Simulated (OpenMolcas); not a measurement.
# GeClF (SMILES [F][Ge][Cl]): a chain of runs

We compute a series of 13 runs (HF/6-31G*, CASSCF(10,10)/6-31G*, CASPT2[IPEA 0](10,10)/6-31G*, MC-PDFT[tPBE](10,10)/6-31G*, MC-PDFT[ftLSDA](10,10)/6-31G*, MC-PDFT[tBLYP](10,10)/6-31G*, CASPT2(10,10)/6-31G*, RASSCF(10,10)/6-31G*) of ClFGe. 

The calculation is run with OpenMolcas 26.06.

1 further run of the same task is left out (set aside as unsound or not needed).

## Step 1: The molecule

GeClF has 3 atoms, charge 0, and is taken as a singlet. SMILES: `[F][Ge][Cl]`. Geometry: relaxed at PBE0-D4/def2-TZVP.

Bond lengths: F1–Ge2 1.748 Å, Ge2–Cl3 2.180 Å. Angles: F1–Ge2–Cl3 98.3°.

## Step 2: A single-point energy at HF/6-31G(d) (RICD fitting, Cartesian functions) (run 1)

step1.input reads:

```
>>> EXPORT MOLCAS_PRINT=2

&gateway
 coord
 3
 angstrom
 F        0.110400       1.418700       0.206200
 Ge      -0.762800       0.035600      -0.410300
 Cl       0.641600      -1.519100       0.191000
 basis=6-31G*
 group=NoSym
 ricd

&seward

&scf
 prorbitals=1 2
```

Run with:

```bash
export MOLCAS_MEM=1860
pymolcas step1.input > step1.log
```

Output, shortened:

```text
--- Start Module: gateway ---
[...]
--- Stop Module: gateway /rc=_RC_ALL_IS_WELL_ ---
[...]
--- Start Module: seward ---
[...]
      Basis functions           69
--- Stop Module: seward /rc=_RC_ALL_IS_WELL_ ---
[...]
--- Start Module: scf ---
[...]
       Convergence after  11 Iterations
[...]
::    Total SCF energy                              -2634.0771123432
[...]
      Total spin, S                                     0.0000000000
[...]
      Total electronic charge=   58.000000
      Total            charge=   -0.000000
[...]
      Dipole Moment (debye):
      Origin of the operator (angstrom)=   -0.2491   -0.1840   -0.1543
                   X= -2.2997E+00               Y=  5.0129E-02               Z= -1.2423E+00           Total=  2.6143E+00
      Quadrupole Moment (debye*angstrom):
[...]
--- Stop Module: scf /rc=_RC_ALL_IS_WELL_ ---
[...]
```

Run time: 8.4 s. Hardware: 1 thread of AMD EPYC 7R43 (Zen 3), shared host; peak memory 0.1 GiB.

## Step 3: The vertical excitations at CASSCF(10,10)/6-31G(d) (RICD fitting, Cartesian functions, 3 states averaged) (run 2)

step2.input reads:

```
* ClFGe CASSCF
>>> EXPORT MOLCAS_PRINT=2
&GATEWAY
Coord
3
angstrom
F        0.110400       1.418700       0.206200
Ge      -0.762800       0.035600      -0.410300
Cl       0.641600      -1.519100       0.191000
Basis = 6-31G*
Group = NoSym
RICD
&SEWARD
&RASSCF
FileOrb = $CurrDir/step1.ScfOrb
Spin = 1
Nactel = 10 0 0
Inactive = 24
Ras2 = 10
CIRoot = 3 3 1
OrbListing = Nothing
OrbAppear = Compact
```

Run with:

```bash
export MOLCAS_MEM=1860
pymolcas step2.input > step2.log
```

Output, shortened:

```text
--- Start Module: gateway ---
[...]
--- Stop Module: gateway /rc=_RC_ALL_IS_WELL_ ---
[...]
--- Start Module: seward ---
[...]
      Basis functions           69
--- Stop Module: seward /rc=_RC_ALL_IS_WELL_ ---
[...]
--- Start Module: rasscf ---
[...]
      Number of active orbitals                 10
[...]
      Spin quantum number                      0.0
[...]
      Active orbitals                           10
[...]
      Number of CSFs                         19404
[...]
      Number of root(s) required                 3
[...]
      Convergence after 42 iterations
[...]
      printout of CI-coefficients larger than  0.05 for root  1
      energy=   -2634.144159
      conf/sym  1111111111     Coeff  Weight
             1  2222200000   0.96100 0.92353
             4  2222u00d00  -0.12306 0.01514
            12  22u22d0000   0.10870 0.01182
            27  2222020000  -0.05439 0.00296
            32  2222000200  -0.07377 0.00544
            72  2u22d20000  -0.06943 0.00482
[...]
      Natural orbitals and occupation numbers for root  1
      sym 1:   1.993831   1.973658   1.977885   1.990225   1.957593   0.039550   0.011144   0.033733   0.011689   0.010693
      Natural orbitals and occupation numbers for root  2
      sym 1:   1.988567   1.945794   1.983928   1.985915   1.006744   1.003178   0.010053   0.053018   0.011986   0.010818
      Natural orbitals and occupation numbers for root  3
      sym 1:   1.991063   1.979162   1.989330   1.004704   1.967463   1.001080   0.010529   0.032091   0.013084   0.011493
      ************************************************************************************************************************
      *                                                    Final results                                                     *
[...]
::    RASSCF root number  1 Total energy:  -2634.14415870
::    RASSCF root number  2 Total energy:  -2633.97889353
::    RASSCF root number  3 Total energy:  -2633.94608605
[...]
      Total electronic charge=   58.000000
      Total            charge=   -0.000000
[...]
      Dipole Moment (debye):
      Origin of the operator (angstrom)=   -0.2491   -0.1840   -0.1543
                   X=  1.2422E+00               Y= -4.0596E+00               Z=  2.5468E-01           Total=  4.2530E+00
      Quadrupole Moment (debye*angstrom):
[...]
--- Stop Module: rasscf /rc=_RC_ALL_IS_WELL_ ---
[...]
```

Run time: 63 s. Hardware: 1 thread of AMD EPYC 7R43 (Zen 3), shared host; peak memory 0.11 GiB.

The roots found:

| excited state | energy (eV) |
| --- | --- |
| 1 | 4.497 |
| 2 | 5.390 |

Runs 3 to 11 aren't shown in full; the table further down has their settings and results.

## Step 4: The excited states at CASPT2(10,10)/6-31G(d) (RICD fitting, Cartesian functions, ipea shift 0.25 Eh, pt2 variant SS, 3 states averaged, sigma2 shift 0.3) (run 12)

step12.input reads:

```
* ClFGe CASPT2
&GATEWAY
Coord
3
angstrom
F        0.110400       1.418700       0.206200
Ge      -0.762800       0.035600      -0.410300
Cl       0.641600      -1.519100       0.191000
Basis=6-31G*
Group=NoSym
RICD
&SEWARD
&RASSCF
FileOrb=$CurrDir/step2.RasOrb
Spin=1
Nactel=10 0 0
Inactive=24
Ras2=10
CIRoot=3 3 1
OrbListing=Nothing
OrbAppear=Compact
&CASPT2
Multistate=all
NoMultistate
Sig2=0.3
```

Run with:

```bash
export MOLCAS_MEM=1860
pymolcas step12.input > step12.log
```

Output, shortened:

```text
--- Start Module: gateway ---
[...]
--- Stop Module: gateway /rc=_RC_ALL_IS_WELL_ ---
[...]
      Basis functions           69
[...]
--- Start Module: rasscf ---
[...]
      Number of active orbitals                 10
[...]
      Spin quantum number                      0.0
[...]
      Active orbitals                           10
[...]
      Number of CSFs                         19404
[...]
      Number of root(s) required                 3
[...]
      Convergence after  7 iterations
[...]
      printout of CI-coefficients larger than  0.05 for root  1
      energy=   -2634.144161
      conf/sym  1111111111     Coeff  Weight
             1  2222200000  -0.96100 0.92353
             4  2222u00d00   0.12307 0.01515
            12  22u22d0000  -0.10869 0.01181
            27  2222020000   0.05440 0.00296
            32  2222000200   0.07375 0.00544
            72  2u22d20000   0.06943 0.00482
[...]
      Natural orbitals and occupation numbers for root  1
      sym 1:   1.993830   1.973658   1.977885   1.990226   1.957596   0.039551   0.011144   0.033730   0.011688   0.010693
      Natural orbitals and occupation numbers for root  2
      sym 1:   1.988567   1.945803   1.983928   1.985914   1.006744   1.003179   0.010053   0.053010   0.011986   0.010818
      Natural orbitals and occupation numbers for root  3
      sym 1:   1.991063   1.979164   1.989330   1.004704   1.967469   1.001081   0.010529   0.032083   0.013084   0.011494
      ************************************************************************************************************************
      *                                                    Final results                                                     *
[...]
::    RASSCF root number  1 Total energy:  -2634.14416111
::    RASSCF root number  2 Total energy:  -2633.97889179
::    RASSCF root number  3 Total energy:  -2633.94608537
[...]
      Total electronic charge=   58.000000
      Total            charge=   -0.000000
[...]
      Dipole Moment (debye):
      Origin of the operator (angstrom)=   -0.2491   -0.1840   -0.1543
                   X=  1.2423E+00               Y= -4.0596E+00               Z=  2.5471E-01           Total=  4.2531E+00
      Quadrupole Moment (debye*angstrom):
[...]
      Reference weight:           0.91599
[...]
::    CASPT2 Root  1     Total energy:  -2634.41096393
::    CASPT2 Root  2     Total energy:  -2634.24080136
::    CASPT2 Root  3     Total energy:  -2634.20770280
[...]
```

It took 47 s on 1 thread of AMD EPYC 7R43 (Zen 3), shared host; peak memory 0.11 GiB.

The roots found:

| excited state | energy (eV) |
| --- | --- |
| 1 | 4.630 |
| 2 | 5.531 |

(Continued in part 2 of 2.)
